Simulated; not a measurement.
**TmIr2: one candidate of a structure search**

Where does this trial cell of TmIr2 go when cell and atoms are let free?

Method: DFT PBE, scalar-relativistic, plane waves, PAW; 4f electrons in the core of a trivalent norm-conserving potential.

### Step 1. The system as given

The structure is cubic, space group Fm-3m (No. 225). Conventional cell: a = 6.241 Å, b = 6.241 Å, c = 6.241 Å, α = 90.00°, β = 90.00°, γ = 90.00°. Around Tm (site symmetry m-3m) lie 8 Ir at 2.70 Å. Ir (site symmetry -43m) is surrounded by 4 Tm at 2.70 Å.

Coordinates:

```xyz
3
Lattice="0.0000 3.1207 3.1207 3.1207 0.0000 3.1207 3.1207 3.1207 0.0000" Properties=species:S:1:pos:R:3 pbc="T T T"
Tm    3.1207    3.1207    3.1207
Ir    1.5603    1.5603    1.5603
Ir    4.6810    4.6810    4.6810
```

A structure generator made this guess: random cell by space group and Wyckoff sites (Fm-3m, No. 225). Its size is a rough estimate.

### Step 2. Probe: one point on a coarse mesh

input.yaml

```yaml
crystal:
  lattice:
    - [0.0, 3.12067275, 3.12067275]
    - [3.12067275, 0.0, 3.12067275]
    - [3.12067275, 3.12067275, 0.0]
  atoms:
    - { symbol: Tm, position: [0.5, 0.5, 0.5] }
    - { symbol: Ir, position: [0.25, 0.25, 0.25] }
    - { symbol: Ir, position: [0.75, 0.75, 0.75] }
basis:
  ecutwfc: 690
kpoints:
  mp_grid: { grid: [6, 6, 6] }
hamiltonian:
  xc: pbe
  pseudopotentials:
    kind: paw
    paw: { Tm: "pseudopotentials/pbe/nc/lanthanide_3plus/Tm.nc.paw" }
scf:
  occupations: { method: gaussian, width: 0.1 }
  lower_state_search: "off"
output:
  forces: true
  stress: true
  eigenvalues: true
```

Launch:

```
$ dft run input.yaml --threads 1 --pin off --max-ram 2560MiB --backend cpu --events-out ev --progress --plain --runs-dir out
```

The log of the run (excerpt; [...] marks lines left out):

```text
Warning: RAYON_NUM_THREADS=1 ignored (pool sized by the plan → 1); use --threads N
Tm: read from a norm-conserving record beside PAW files; such a site has no one-centre terms, and under a hybrid no exact exchange with its core (scaled_semilocal), whatever hamiltonian.pseudopotentials.frozen_core_exchange says
[...]
Pseudopotentials: kind: paw
Pseudopotential: Tm, nc, valence charge 11, recommended cutoff 680.284656 eV (normal), <dir>
Pseudopotential: Ir, paw, valence charge 17, recommended cutoff 420 eV (normal), Ir.paw
Functional definition: PBE
[...]
Crystal: 3 atoms, lattice volume = 60.782 Å³
Basis set: ecut = 690 eV, 2445 PW (Γ), exchange–correlation on 80×80×80 points (8 copies of the dense FFT grid, shifted against one another)
Bands: 27, of which v1, the nominal top of the filled ones, is band 23 counted from 1 (22 counted from 0)
Symmetry: 48 space group operations
Space group: Fm-3m (ITA 225), of the structure as read, at distance tolerance 3.9e-5 Å
k-points: 16 of 216
[...]
SCF iter   1: F=—  HF=-25118.449555 eV  |F-HF|=—  |Δ(HF+E_count)|=         —  Δρ=6.97e-2  dr2=4.10e0  ethr=3.10e-3  ⟨swp⟩=5.1  Hψ=1536  notcnv=0
[...]
SCF iter   7: F=-25117.499088 eV  HF=-25117.499088 eV  |F-HF|=2.13e-9  |Δ(HF+E_count)|=   1.96e-8  Δρ=4.16e-6  dr2=3.84e-9  ethr=2.22e-10  ⟨swp⟩=7.5  Hψ=1850  notcnv=0
[...]
SCF converged after 7 iterations
Free energy (F): -25117.499088 eV
[...]
E sigma→0 (E₀):  -25117.491004 eV
Entropy (-TS):   -0.016168 eV (-5.389 meV/atom)
Fermi energy:    15.071986 eV
[...]
--- Forces (eV/Å), atoms counted from 1 ---
  atom   1  Tm     0.00000000    -0.00000000    -0.00000000
  atom   2  Ir     0.00000000    -0.00000000     0.00000000
  atom   3  Ir    -0.00000000     0.00000000    -0.00000000
[...]
--- Stress (GPa, compression-positive) ---
        1.665028       0.000000       0.000000
        0.000000       1.665028      -0.000000
        0.000000       0.000000       1.665028
  P = ⅓ Tr σ = 1.6650 GPa (16.650 kbar)
--- Band table (eV; the first three rows and the last of 16) ---
  k-point 0: bands = ["-75.7224", "-75.7137", "-35.1237", "-32.6854", "-32.6854", "-32.6854", "-32.6090", "-32.6090", "-32.6090", "-8.2284", "-8.2284", "-8.2284", "8.6582", "11.4599", "11.4599", "13.0805", "13.0805", "13.0805", "14.4679", "14.4679", "14.4679", "16.3063", "16.3063", [...]
[...]
```

It took 3.9 s on 1 thread of Intel Xeon at 2.70GHz, shared host; peak memory 0.38 GiB.

Read-out: pressure 1.7 GPa, largest force 0.00 eV/Å, gap on this mesh none (metal). A cheap, loose relaxation comes first.

### Step 3. Coarse relaxation

Changes to input.yaml since step 2:

```diff
@@ -25 +25,6 @@
   eigenvalues: true
+relax:
+  adjacent_minimum: "off"
+  f_tol: 0.04
+  max_steps: 70
+  cell: { stress_tol: 0.4 }
```

Launch:

```
$ dft run input.yaml --threads 1 --pin off --max-ram 2560MiB --backend cpu --events-out ev --progress --plain --runs-dir out
```

The log of the run:

```text
Warning: RAYON_NUM_THREADS=1 ignored (pool sized by the plan → 1); use --threads N
Tm: read from a norm-conserving record beside PAW files; such a site has no one-centre terms, and under a hybrid no exact exchange with its core (scaled_semilocal), whatever hamiltonian.pseudopotentials.frozen_core_exchange says
Engine: dft, x86_64-unknown-linux-gnu
Pseudopotentials: kind: paw
Pseudopotential: Tm, nc, valence charge 11, recommended cutoff 680.284656 eV (normal), <dir>
Pseudopotential: Ir, paw, valence charge 17, recommended cutoff 420 eV (normal), Ir.paw
Functional definition: PBE
  parameter kappa = 0.804
  parameter beta = 0.06672455060314922
  exchange = pbe_x(kappa = kappa, mu = beta*pi^2/3)
  correlation = pbe_c(beta = beta)
Crystal: 3 atoms, lattice volume = 60.782 Å³
Basis set: ecut = 690 eV, 2445 PW (Γ), exchange–correlation on 80×80×80 points (8 copies of the dense FFT grid, shifted against one another)
Bands: 27, of which v1, the nominal top of the filled ones, is band 23 counted from 1 (22 counted from 0)
Symmetry: 48 space group operations
Space group: Fm-3m (ITA 225), of the structure as read, at distance tolerance 3.9e-5 Å
k-points: 16 of 216
Non-local potential: Tm, projectors of the file, l = 0: 2, l = 1: 2, l = 2: 2, l = 3: 1
Non-local potential: Ir, projectors of the file, l = 0: 3, l = 1: 2, l = 2: 2, l = 3: 1
PAW form: soft (Blöchl's): semilocal exchange-correlation on the pseudo side does not see the compensation charge
PAW one-centre angular grid: Ir, 590 points (default); XC on 64 Gauss nodes
Initial density: superposition of atomic densities (chi_scale 0.1, normalization cell, long waves kept (reshape's long-wave potential 0.00 eV rms))
Initial wavefunctions: pseudopotential atomic-orbital guess
Functional: x = pbe(κ = 0.804, μ = 0.2195149727645171), c = pbe(β = 0.06672455060314922)
SCF iter   1: F=—  HF=-25118.449555 eV  |F-HF|=—  |Δ(HF+E_count)|=         —  Δρ=6.97e-2  dr2=4.10e0  ethr=3.10e-3  ⟨swp⟩=5.1  Hψ=1536  notcnv=0
preconditioner: auto → none  [insulator: Δε(μ)=0.174 eV  Ē_g=4.779 eV  σ=0.100 eV  W_gap=0.50  n_scr=14 (ndim 8)  ℏωp=21.8 eV  f_vac=0.000  D(μ)=5.62/eV (n_scr^D=64)  ε∞_Penn≈21.9]
SCF iter   2: F=—  HF=-25117.538087 eV  |F-HF|=—  |Δ(HF+E_count)|=   9.11e-1  Δρ=2.32e-2  dr2=1.91e-1  ethr=3.10e-3  ⟨swp⟩=3.0  Hψ=876  notcnv=0  defer=6
SCF iter   3: F=—  HF=-25117.500148 eV  |F-HF|=—  |Δ(HF+E_count)|=   3.79e-2  Δρ=1.19e-2  dr2=2.13e-2  ethr=4.25e-4  ⟨swp⟩=2.0  Hψ=649  notcnv=0  defer=6
SCF iter   4: F=—  HF=-25117.499252 eV  |F-HF|=—  |Δ(HF+E_count)|=   8.96e-4  Δρ=8.34e-4  dr2=6.10e-4  ethr=4.74e-5  ⟨swp⟩=2.3  Hψ=642  notcnv=0  defer=6
SCF iter   5: F=—  HF=-25117.499097 eV  |F-HF|=—  |Δ(HF+E_count)|=   1.55e-4  Δρ=8.99e-5  dr2=4.63e-6  ethr=1.36e-6  ⟨swp⟩=2.0  Hψ=628  notcnv=0  defer=6
SCF iter   6: F=—  HF=-25117.499088 eV  |F-HF|=—  |Δ(HF+E_count)|=   9.29e-6  Δρ=2.32e-5  dr2=2.19e-7  ethr=1.03e-8  ⟨swp⟩=2.0  Hψ=767  notcnv=0  defer=6
SCF iter   7: F=-25117.499088 eV  HF=-25117.499088 eV  |F-HF|=2.13e-9  |Δ(HF+E_count)|=   1.97e-8  Δρ=4.16e-6  dr2=3.84e-9  ethr=2.22e-10  ⟨swp⟩=7.5  Hψ=1843  notcnv=0
SCF 1 converged in 7 iterations: F = -25117.499088 eV  dr2 = 3.84e-9
relax step   1: F+E_penalty+E_count = -25117.49908775 eV  Δ(F+E_penalty+E_count) = +0.000e0 eV  max|allowed force component| = 1.696e-17 eV/Å  Δτ_max = 0.0000 Å  P = +1.665 GPa  Ω = 60.782 Å³  (7 SCF iters, dr2 threshold 1.00e-7 eV, accepted)
Crystal: 3 atoms, lattice volume = 62.695 Å³
Basis set: ecut = 690 eV, 2637 PW (Γ), exchange–correlation on 80×80×80 points (8 copies of the dense FFT grid, shifted against one another)
Initial density: handed on by an earlier stage of this run
Initial wavefunctions: those handed on with the density
iter 1 solved again at ethr=1.61e-5 eV; its pass at ethr=3.10e-3 eV (dr2=7.26e-3 eV) is discarded
SCF iter   1: F=—  HF=-25117.496818 eV  |F-HF|=—  |Δ(HF+E_count)|=         —  Δρ=2.68e-3  dr2=8.08e-3  ethr=1.61e-5  ⟨swp⟩=1.0  Hψ=2020  notcnv=0
preconditioner: auto → LDOS  [metal: Δε(μ)=0.092 eV  Ē_g=9.595 eV  σ=0.100 eV  W_gap=0.44  n_scr=14 (ndim 8)  ℏωp=24.4 eV  f_vac=0.022  D(μ)=3.18/eV (n_scr^D=26)  β→1.0]
SCF iter   2: F=—  HF=-25117.495711 eV  |F-HF|=—  |Δ(HF+E_count)|=   1.11e-3  Δρ=2.27e-3  dr2=4.31e-3  ethr=1.61e-5  ⟨swp⟩=2.0  Hψ=597  notcnv=0
SCF iter   3: F=—  HF=-25117.494915 eV  |F-HF|=—  |Δ(HF+E_count)|=   7.96e-4  Δρ=2.94e-4  dr2=5.50e-5  ethr=9.58e-6  ⟨swp⟩=2.0  Hψ=589  notcnv=0
SCF iter   4: F=—  HF=-25117.494925 eV  |F-HF|=—  |Δ(HF+E_count)|=   9.52e-6  Δρ=5.02e-5  dr2=1.92e-6  ethr=1.22e-7  ⟨swp⟩=2.3  Hψ=712  notcnv=0
SCF iter   5: F=-25117.494925 eV  HF=-25117.494925 eV  |F-HF|=1.30e-8  |Δ(HF+E_count)|=   2.50e-7  Δρ=6.34e-6  dr2=2.64e-8  ethr=6.67e-10  ⟨swp⟩=6.3  Hψ=1799  notcnv=0
SCF 2 converged in 5 iterations: F = -25117.494925 eV  dr2 = 2.64e-8
relax step   2: F+E_penalty+E_count = -25117.49492507 eV  Δ(F+E_penalty+E_count) = +4.163e-3 eV  max|allowed force component| = 1.804e-16 eV/Å  Δτ_max = 0.0000 Å  P = -1.932 GPa  Ω = 62.695 Å³  energy of the carried Pulay correction = -2.010e-3 eV  (5 SCF iters, dr2 threshold 3.00e-7 eV, rejected (line search))
Crystal: 3 atoms, lattice volume = 61.653 Å³
iter 1 solved again at ethr=5.31e-6 eV; its pass at ethr=3.10e-3 eV (dr2=2.39e-3 eV) is discarded
SCF iter   1: F=—  HF=-25117.503070 eV  |F-HF|=—  |Δ(HF+E_count)|=         —  Δρ=1.45e-3  dr2=2.30e-3  ethr=5.31e-6  ⟨swp⟩=1.1  Hψ=2116  notcnv=0
preconditioner: auto → LDOS  [metal: Δε(μ)=0.084 eV  Ē_g=9.674 eV  σ=0.100 eV  W_gap=0.39  n_scr=14 (ndim 8)  ℏωp=24.6 eV  f_vac=0.017  D(μ)=3.35/eV (n_scr^D=26)  β→1.0]
SCF iter   2: F=—  HF=-25117.502704 eV  |F-HF|=—  |Δ(HF+E_count)|=   3.66e-4  Δρ=1.14e-3  dr2=1.00e-3  ethr=5.12e-6  ⟨swp⟩=2.0  Hψ=597  notcnv=0
SCF iter   3: F=—  HF=-25117.502522 eV  |F-HF|=—  |Δ(HF+E_count)|=   1.82e-4  Δρ=1.74e-4  dr2=1.91e-5  ethr=2.23e-6  ⟨swp⟩=2.0  Hψ=591  notcnv=0
SCF iter   4: F=—  HF=-25117.502520 eV  |F-HF|=—  |Δ(HF+E_count)|=   2.21e-6  Δρ=2.54e-5  dr2=4.55e-7  ethr=4.25e-8  ⟨swp⟩=2.1  Hψ=741  notcnv=0
SCF iter   5: F=—  HF=-25117.502521 eV  |F-HF|=—  |Δ(HF+E_count)|=   6.51e-7  Δρ=3.72e-6  dr2=9.69e-9  ethr=1.01e-9  ⟨swp⟩=2.0  Hψ=595  notcnv=0
SCF iter   6: F=-25117.502521 eV  HF=-25117.502521 eV  |F-HF|=4.37e-11  |Δ(HF+E_count)|=   5.28e-9  Δρ=2.64e-7  dr2=2.83e-11  ethr=4.27e-12  ⟨swp⟩=5.0  Hψ=1596  notcnv=0
SCF 3 converged in 6 iterations: F = -25117.502521 eV  dr2 = 2.83e-11
relax step   3: F+E_penalty+E_count = -25117.50252056 eV  Δ(F+E_penalty+E_count) = -3.433e-3 eV  max|allowed force component| = 1.696e-16 eV/Å  Δτ_max = 0.0000 Å  P = -0.042 GPa  Ω = 61.653 Å³  energy of the carried Pulay correction = -9.225e-4 eV  (6 SCF iters, accepted)
Initial wavefunctions: pseudopotential atomic-orbital guess (no wavefunctions were taken with the density)
iter 1 solved again at ethr=1.72e-7 eV; its pass at ethr=3.10e-3 eV (dr2=7.75e-5 eV) is discarded
SCF iter   1: F=—  HF=-25117.503434 eV  |F-HF|=—  |Δ(HF+E_count)|=         —  Δρ=1.22e-4  dr2=1.96e-7  ethr=1.72e-7  ⟨swp⟩=3.6  Hψ=2729  notcnv=0
preconditioner: auto → LDOS  [metal: Δε(μ)=0.084 eV  Ē_g=9.670 eV  σ=0.100 eV  W_gap=0.39  n_scr=14 (ndim 8)  ℏωp=24.6 eV  f_vac=0.018  D(μ)=3.28/eV (n_scr^D=26)  β→1.0]
SCF iter   2: F=—  HF=-25117.503542 eV  |F-HF|=—  |Δ(HF+E_count)|=   1.09e-4  Δρ=2.26e-6  dr2=1.97e-9  ethr=4.37e-10  ⟨swp⟩=2.1  Hψ=747  notcnv=0
SCF iter   3: F=-25117.503542 eV  HF=-25117.503542 eV  |F-HF|=3.67e-10  |Δ(HF+E_count)|=   1.74e-9  Δρ=8.02e-7  dr2=5.00e-10  ethr=4.27e-12  ⟨swp⟩=6.2  Hψ=1757  notcnv=0
SCF 4 converged in 3 iterations: F = -25117.503542 eV  dr2 = 5.00e-10
relax step   4: F+E_penalty+E_count = -25117.50354234 eV  Δ(F+E_penalty+E_count) = -1.022e-3 eV  max|allowed force component| = 1.850e-16 eV/Å  Δτ_max = 0.0000 Å  P = -0.017 GPa  Ω = 61.653 Å³  stress off target by 1.72e-2 GPa  SCF on the basis re-selected at this cell (its energy is not comparable with the rows above)  (3 SCF iters)
basis re-selected at this cell: Δ(F+E_penalty+E_count) = -1.022e-3 eV, ΔP = +0.025 GPa vs the last step (what re-selecting the basis moved, of the pressure what is left beyond the Pulay correction that the steps carried, after the strain that the cell walked since its last selection, with what the two solves' SCF thresholds leave and, on support functions, any second-order correction that the steps lacked; it is no measure of the basis error at this ecutwfc). This SCF's stress stands 1.72e-2 GPa from its target on what of the cell is left free (relax.cell.stress_tol is 4.00e-1 GPa) and its largest allowed force component is 1.85e-16 eV/Å (relax.f_tol is 4.00e-2 eV/Å): within both
SCF converged after 3 iterations
Free energy (F): -25117.503542 eV
Harris-Foulkes:  -25117.503542 eV  (|F-HF|=3.67e-10)
Internal energy: -25117.487166 eV  (E = F + TS)
E sigma→0 (E₀):  -25117.495354 eV
Entropy (-TS):   -0.016376 eV (-5.459 meV/atom)
Fermi energy:    14.788327 eV
--- Per-component energies (eV) ---
  E_band       = -549.805565
  E_kinetic    = 1565.088531
  E_local      = -3875.116712  (includes V_loc(G=0)·N_el)
  E_nonlocal   = 132.981191
  E_hartree    = 1451.833194
  E_xc         = -852.428774
  E_vxc        = -809.926320  (∫ρ·V_xc dr)
  E_paw        = -18448.501132  (= ΣΔE_a)
  E_vpaw       = -466.500083  (= ΣTr[D̂ρ^β])
  E_aug_tail   = -0.000048  (compensation charges beyond the density's cutoff)
  E_ewald      = -5091.343415
  E_smearing   = -0.016376  (= −TS)
  E_closure    = -0.000000  (closes the sum)
  Σ components = -25117.503542   (vs F -25117.503542, Δ=0.00e0)
--- Forces (eV/Å), atoms counted from 1 ---
  atom   1  Tm    -0.00000000     0.00000000    -0.00000000
  atom   2  Ir     0.00000000     0.00000000     0.00000000
  atom   3  Ir    -0.00000000    -0.00000000    -0.00000000
  max |Σ_I F_I| component: 7.40e-17 eV/Å
--- Stress (GPa, compression-positive) ---
       -0.017179       0.000000      -0.000000
        0.000000      -0.017179       0.000000
       -0.000000       0.000000      -0.017179
  P = ⅓ Tr σ = -0.0172 GPa (-0.172 kbar)
--- Band table (eV; the first three rows and the last of 16) ---
  k-point 0: bands = ["-75.9885", "-75.9805", "-35.4378", "-32.9458", "-32.9458", "-32.9458", "-32.8737", "-32.8737", "-32.8737", "-8.5256", "-8.5256", "-8.5256", "8.4432", "11.2628", "11.2628", "12.8314", "12.8314", "12.8314", "14.2060", "14.2060", "14.2060", "15.9993", "15.9993", "17.3315", "17.3315", "17.3315", "21.6260"]
  k-point 1: bands = ["-75.9880", "-75.9810", "-35.4422", "-32.9412", "-32.9412", "-32.9412", "-32.8787", "-32.8787", "-32.8730", "-8.5358", "-8.5229", "-8.5229", "8.8958", "11.4594", "11.4594", "12.5815", "12.8808", "12.8808", "14.0933", "14.0933", "14.4555", "15.2972", "15.2972", "15.8926", "18.1226", "18.1226", "21.3475"]
  k-point 2: bands = ["-75.9865", "-75.9825", "-35.4512", "-32.9283", "-32.9283", "-32.9258", "-32.8922", "-32.8922", "-32.8777", "-8.5555", "-8.5182", "-8.5182", "10.0779", "12.0170", "12.0170", "12.4404", "12.9468", "12.9468", "13.8177", "13.8177", "13.8213", "14.3765", "14.3765", "14.5450", "19.0098", "19.0098", "21.1422"]
  k-point 15: bands = ["-75.9851", "-75.9838", "-35.4620", "-32.9592", "-32.9336", "-32.9274", "-32.8884", "-32.8638", "-32.8596", "-8.5691", "-8.5276", "-8.5073", "11.1586", "11.4112", "11.7052", "12.5490", "12.6941", "13.3156", "13.4764", "13.7968", "14.4635", "14.6112", "15.3054", "16.8318", "16.9277", "17.1628", "19.9928"]
--- Relaxed structure (3 steps of the walk, 2 accepted, 1 SCFs on fresh bases) ---
  F+E_penalty+E_count = -25117.50354234 eV   max|allowed force component| = 1.850e-16 eV/Å   (the final SCF, on the basis selected at the relaxed cell)
  cell:  # Å, volume = 61.6526 Å³
    - [2.5476860164477947e-35, 3.135503137991087, 3.135503137991087]
    - [3.135503137991087, -1.2738430082238982e-35, 3.135503137991087]
    - [3.135503137991087, 3.135503137991087, 1.6559959106910665e-34]
  atoms:
    - { symbol: Tm, position: [0.5, 0.5, 0.5] }
    - { symbol: Ir, position: [0.25, 0.25, 0.25] }
    - { symbol: Ir, position: [0.7499999999999998, 0.7499999999999998, 0.7499999999999998] }
```

Wall time 15 s (1 thread of Intel Xeon at 2.70GHz, shared host); peak memory 0.4 GiB.

The steps of the relaxation:

| step | energy from step 1 (eV/cell) | largest force component (eV/Å) | pressure (GPa) | volume (Å³) |
| --- | --- | --- | --- | --- |
| 1 | 0.0000 | 0.0000 | 1.67 | 60.78 |
| 2 | 0.0042 | 0.0000 | -1.93 | 62.69 |
| 3 | -0.0034 | 0.0000 | -0.04 | 61.65 |
| 4 | -0.0045 | 0.0000 | -0.02 | 61.65 |

Step 1 is the start. Step 4 repeats the geometry before it on a plane-wave basis chosen anew for that cell, so its energy need not be comparable with the rows above. Step 2 was tried and not accepted.

Lengths and angles in the start's conventional setting:

|  | before | after | change |
| --- | --- | --- | --- |
| a (Å) | 6.241 | 6.271 | +0.5 % |
| b (Å) | 6.241 | 6.271 | +0.5 % |
| c (Å) | 6.241 | 6.271 | +0.5 % |
| volume (Å³/atom) | 20.26 | 20.55 | +1.4 % |
| shortest distance (Å) | 2.703 | 2.715 | +0.5 % |
| space group (0.01 Å) | Fm-3m | Fm-3m | same |

The run keeps the 48 symmetry operations of the start, so it could not have lowered the symmetry.

### Step 4. Spin check on a coarse mesh

input.yaml

```yaml
crystal:
  lattice:
    - [0.0, 3.135503138, 3.135503138]
    - [3.135503138, 0.0, 3.135503138]
    - [3.135503138, 3.135503138, 0.0]
  atoms:
    - { symbol: Tm, position: [0.5, 0.5, 0.5] }
    - { symbol: Ir, position: [0.25, 0.25, 0.25], spin: 1.0 }
    - { symbol: Ir, position: [0.75, 0.75, 0.75], spin: 1.0 }
basis:
  ecutwfc: 690
kpoints:
  mp_grid: { grid: [6, 6, 6] }
hamiltonian:
  xc: pbe
  pseudopotentials:
    kind: paw
    paw: { Tm: "pseudopotentials/pbe/nc/lanthanide_3plus/Tm.nc.paw" }
scf:
  occupations: { method: gaussian, width: 0.1 }
  lower_state_search: "off"
output:
  forces: true
  stress: true
  eigenvalues: true
  populations: true
magnetization:
  spin_polarized: true
```

Launch:

```
$ dft run input.yaml --threads 1 --pin off --max-ram 2560MiB --backend cpu --events-out ev --progress --plain --runs-dir out
```

The log of the run (excerpt; [...] marks lines left out):

```text
[...]
SCF converged after 15 iterations
Magnetization: 0.0000 μB (22.5000 up, 22.5000 down)
Absolute magnetization: 0.0000 μB (∫|ρ↑−ρ↓|, with the PAW one-centre terms)
Spin contamination: 0.0000 ħ² per cell (⟨S²⟩ above its minimum at these occupations)
Per-site moments (μB) at R_I (Å): [(-7.907591712922953e-8, 1.120112965600952), (1.0686062612987044e-6, 1.1201129656009525), (1.0686062613425435e-6, 1.120112965600952)]
Free energy (F): -25117.503542 eV
[...]
E sigma→0 (E₀):  -25117.495354 eV
Entropy (-TS):   -0.016376 eV (-5.459 meV/atom)
Fermi energy:    14.788318 eV
[...]
--- Forces (eV/Å), atoms counted from 1 ---
  atom   1  Tm     0.00000000    -0.00000000    -0.00000000
  atom   2  Ir     0.00000000    -0.00000000    -0.00000000
  atom   3  Ir     0.00000000     0.00000000    -0.00000000
[...]
--- Stress (GPa, compression-positive) ---
       -0.017160       0.000000      -0.000000
       -0.000000      -0.017160       0.000000
        0.000000      -0.000000      -0.017160
  P = ⅓ Tr σ = -0.0172 GPa (-0.172 kbar)
--- Band table (eV; the first three rows and the last of 32) ---
[...]
--- Löwdin populations: 3 sites ---
  site symbol       q [e]    m [muB]
     0     Tm     11.1729    -0.0000
     1     Ir     16.8327     0.0000
     2     Ir     16.8327     0.0000
  spilling = 0.003592 (of n_electrons = 45.000000)
```

Wall time 14 s (1 thread of Intel Xeon at 2.70GHz, shared host); peak memory 0.45 GiB.

By site:

| atom | Löwdin electrons |
| --- | --- |
| Tm1 | 11.17 |
| Ir2 | 16.83 |
| Ir3 | 16.83 |

The Löwdin counts miss 0.16 of the 45 electrons, which the atomic orbitals do not span, so they are no charges.

The same cell is solved with trial moments on Ir. The largest site moment that stays is 0.00 μB and the cell's total 0.00 μB. The workflow keeps spin only above 0.25 μB on a site, so the next run goes without spin.

[end of part 1 of 2]
